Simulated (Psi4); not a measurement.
**CCD/cc-pVDZ (Cholesky decomposition, Cholesky for correlation) run of BeF2 (SMILES [F][Be][F])**

Aim: the energy difference between two shapes of BeF2 at CCD/cc-pVDZ (Cholesky decomposition, Cholesky for correlation), from 2 runs. 

The calculation is run with Psi4 1.11.

## Step 1: The system as given

BeF2 has 3 atoms, charge 0, and is taken as a singlet. SMILES: `[F][Be][F]`. The shape comes from GFN2-xTB, which is rough for such elements, and wasn't checked as a minimum.

Bond lengths: Be1–F2 1.369 Å, Be1–F3 1.369 Å. Angles: F2–Be1–F3 179.6°.

## Step 2: The energy at CCD/cc-pVDZ (Cholesky decomposition, Cholesky for correlation)

Contents of calc.inp:

```
memory 1600 MB

molecule mol {
  0 1
  Be    -0.002860    -0.001640    -0.000220
  F     -0.015000    -0.019520     1.368760
  F      0.017860     0.021150    -1.368540
  no_reorient
  no_com
}

set basis cc-pVDZ
set scf_type cd
set freeze_core true
set cc_type cd

e_tot, wfn = energy('ccd', return_wfn=True)
print_variables()
```

The run is started by

```console
psi4 -i calc.inp -o calc.out -n 1
```

calc.out:

```text
[...]
  Running in c1 symmetry.
[...]
  Nuclear repulsion =   43.489081223985373
[...]
  Multiplicity = 1
[...]
  Nalpha       = 11
  Nbeta        = 11
[...]
    Number of basis functions: 42
[...]
   @RHF iter   1:  -213.57954957586080   -1.10274e+00   1.25144e-02 ADIIS/DIIS
[...]
   @RHF iter  10:  -213.67775875960393   -5.68434e-13   2.08732e-09 DIIS
[...]
    Orbital Energies [Eh]
    ---------------------
    Doubly Occupied:
       1A    -26.282710     2A    -26.282622     3A     -4.749266
       4A     -1.575745     5A     -1.568246     6A     -0.702080
       7A     -0.691384     8A     -0.657292     9A     -0.657292
      10A     -0.632958    11A     -0.632957
[...]
  @RHF Final Energy:  -213.67775875960393
   => Energetics <=
    Nuclear Repulsion Energy =             43.4890812239853730
    One-Electron Energy =                -385.4685741186576138
    Two-Electron Energy =                 128.3017341350683296
    Total Energy =                       -213.6777587596039325
[...]
 Multipole Moments:
 ------------------------------------------------------------------------------------
     Multipole            Electronic (a.u.)      Nuclear  (a.u.)        Total (a.u.)
 ------------------------------------------------------------------------------------
 L = 1.  Multiply by 2.5417464519 to convert [e a0] to [Debye]
 Dipole X            :         -0.0372047            0.0270231           -0.0101816
 Dipole Y            :         -0.0211514            0.0153257           -0.0058257
 Dipole Z            :         -0.0029959            0.0020787           -0.0009172
 Magnitude           :                                                    0.0117663
[...]
	CD-MP2 Total Energy (a.u.)         :  -214.09679928894241
[...]
```

Run time: 3.3 s. Hardware: 1 thread of Intel Xeon Platinum 8488C (Sapphire Rapids), shared host; peak memory 0.24 GiB.

## Step 3: The distorted shape, same level

Contents of bef2.json:

```json
{
  "schema_name": "qcschema_input",
  "schema_version": 1,
  "molecule": {
    "schema_name": "qcschema_molecule",
    "schema_version": 2,
    "symbols": ["Be", "F", "F"],
    "geometry": [-0.08476933, -0.03245794, 0.03655486, -0.16268274, -0.1014027, 2.68908972, 0.02634089, 0.00422354, -2.40791737],
    "molecular_charge": 0,
    "molecular_multiplicity": 1,
    "fix_com": true,
    "fix_orientation": true
  },
  "driver": "energy",
  "model": {
    "method": "ccd",
    "basis": "cc-pVDZ"
  },
  "keywords": {
    "scf_type": "cd",
    "freeze_core": true,
    "cc_type": "cd"
  }
}
```

The run is started by

```console
psi4 --qcschema bef2.json -n 1 --memory 1600MB
```

stdout:

```text
[...]
  Running in c1 symmetry.
[...]
  Nuclear repulsion =   44.149116846992904
[...]
  Multiplicity = 1
[...]
  Nalpha       = 11
  Nbeta        = 11
[...]
    Number of basis functions: 42
[...]
   @RHF iter   1:  -213.57199335561995   -1.07558e+00   1.25690e-02 ADIIS/DIIS
[...]
   @RHF iter  10:  -213.67020476427149   -1.30740e-12   2.89252e-09 DIIS
[...]
    Orbital Energies [Eh]
    ---------------------
    Doubly Occupied:
       1A    -26.293128     2A    -26.273033     3A     -4.744757
       4A     -1.598276     5A     -1.555553     6A     -0.721494
       7A     -0.680094     8A     -0.670367     9A     -0.670354
      10A     -0.627452    11A     -0.627450
[...]
  @RHF Final Energy:  -213.67020476427149
   => Energetics <=
    Nuclear Repulsion Energy =             44.1491168469929036
    One-Electron Energy =                -386.7147271135031588
    Two-Electron Energy =                 128.8954055022387593
    Total Energy =                       -213.6702047642714888
[...]
 Multipole Moments:
 ------------------------------------------------------------------------------------
     Multipole            Electronic (a.u.)      Nuclear  (a.u.)        Total (a.u.)
 ------------------------------------------------------------------------------------
 L = 1.  Multiply by 2.5417464519 to convert [e a0] to [Debye]
 Dipole X            :          1.5465701           -1.5661540           -0.0195838
 Dipole Y            :          1.0253254           -1.0044442            0.0208812
 Dipole Z            :         -2.8396598            2.6767706           -0.1628892
 Magnitude           :                                                    0.1653857
[...]
	CD-MP2 Total Energy (a.u.)         :  -214.08818616955639
[...]
```

The result, in JSON:

```text
{
 "driver": "energy",
 "model": {
  "method": "ccd",
  "basis": "cc-pVDZ"
 },
 "success": true,
 "return_result": -214.08712286281178,
 "properties": {
  "calcinfo_nbasis": 42,
  "calcinfo_nmo": 42,
  "calcinfo_nalpha": 11,
  "calcinfo_nbeta": 11,
  "calcinfo_natom": 3,
  "nuclear_repulsion_energy": 44.149116846992904,
  "return_energy": -214.08712286281178,
  "scf_one_electron_energy": -386.71472711350316,
  "scf_two_electron_energy": 128.89540550223876,
  "scf_dipole_moment": [-0.019583845036404757, 0.02088116082585545, -0.16288918614360615],
  "scf_total_energy": -213.6702047642715,
  "scf_iterations": 10,
  "mp2_singles_energy": 0.0,
  "mp2_doubles_energy": -0.41798140528490635,
  "mp2_correlation_energy": -0.41798140528490535,
  "mp2_total_energy": -214.0881861695564
 }
}
```

Run time: 3.9 s. Hardware: 1 thread of Intel Xeon Platinum 8488C (Sapphire Rapids), shared host; peak memory 0.24 GiB.

## Step 4: Results

At CCD/cc-pVDZ (Cholesky decomposition, Cholesky for correlation), 3 core orbitals frozen:

| quantity | value |
| --- | --- |
| first shape: total energy | -214.09548 Eh |
| first shape: HOMO energy (Hartree–Fock orbitals) | -17.22 eV |
| first shape: LUMO energy (Hartree–Fock orbitals) | 2.38 eV |
| first shape: HOMO–LUMO gap (Hartree–Fock orbitals) | 19.61 eV |
| first shape: correlation energy (3 core orbitals frozen) | -417.7 mEh |
| distorted shape: total energy | -214.08712 Eh |
| distorted shape: HOMO energy (Hartree–Fock orbitals) | -17.07 eV |
| distorted shape: LUMO energy (Hartree–Fock orbitals) | 2.43 eV |
| distorted shape: HOMO–LUMO gap (Hartree–Fock orbitals) | 19.50 eV |
| distorted shape: correlation energy (3 core orbitals frozen) | -416.9 mEh |
| energy change with the atoms displaced | 0.228 eV |

What this shows: With the atoms displaced the energy rises by 0.23 eV (5.2 kcal/mol). The first shape isn't relaxed at this level, so the change isn't measured from a minimum.
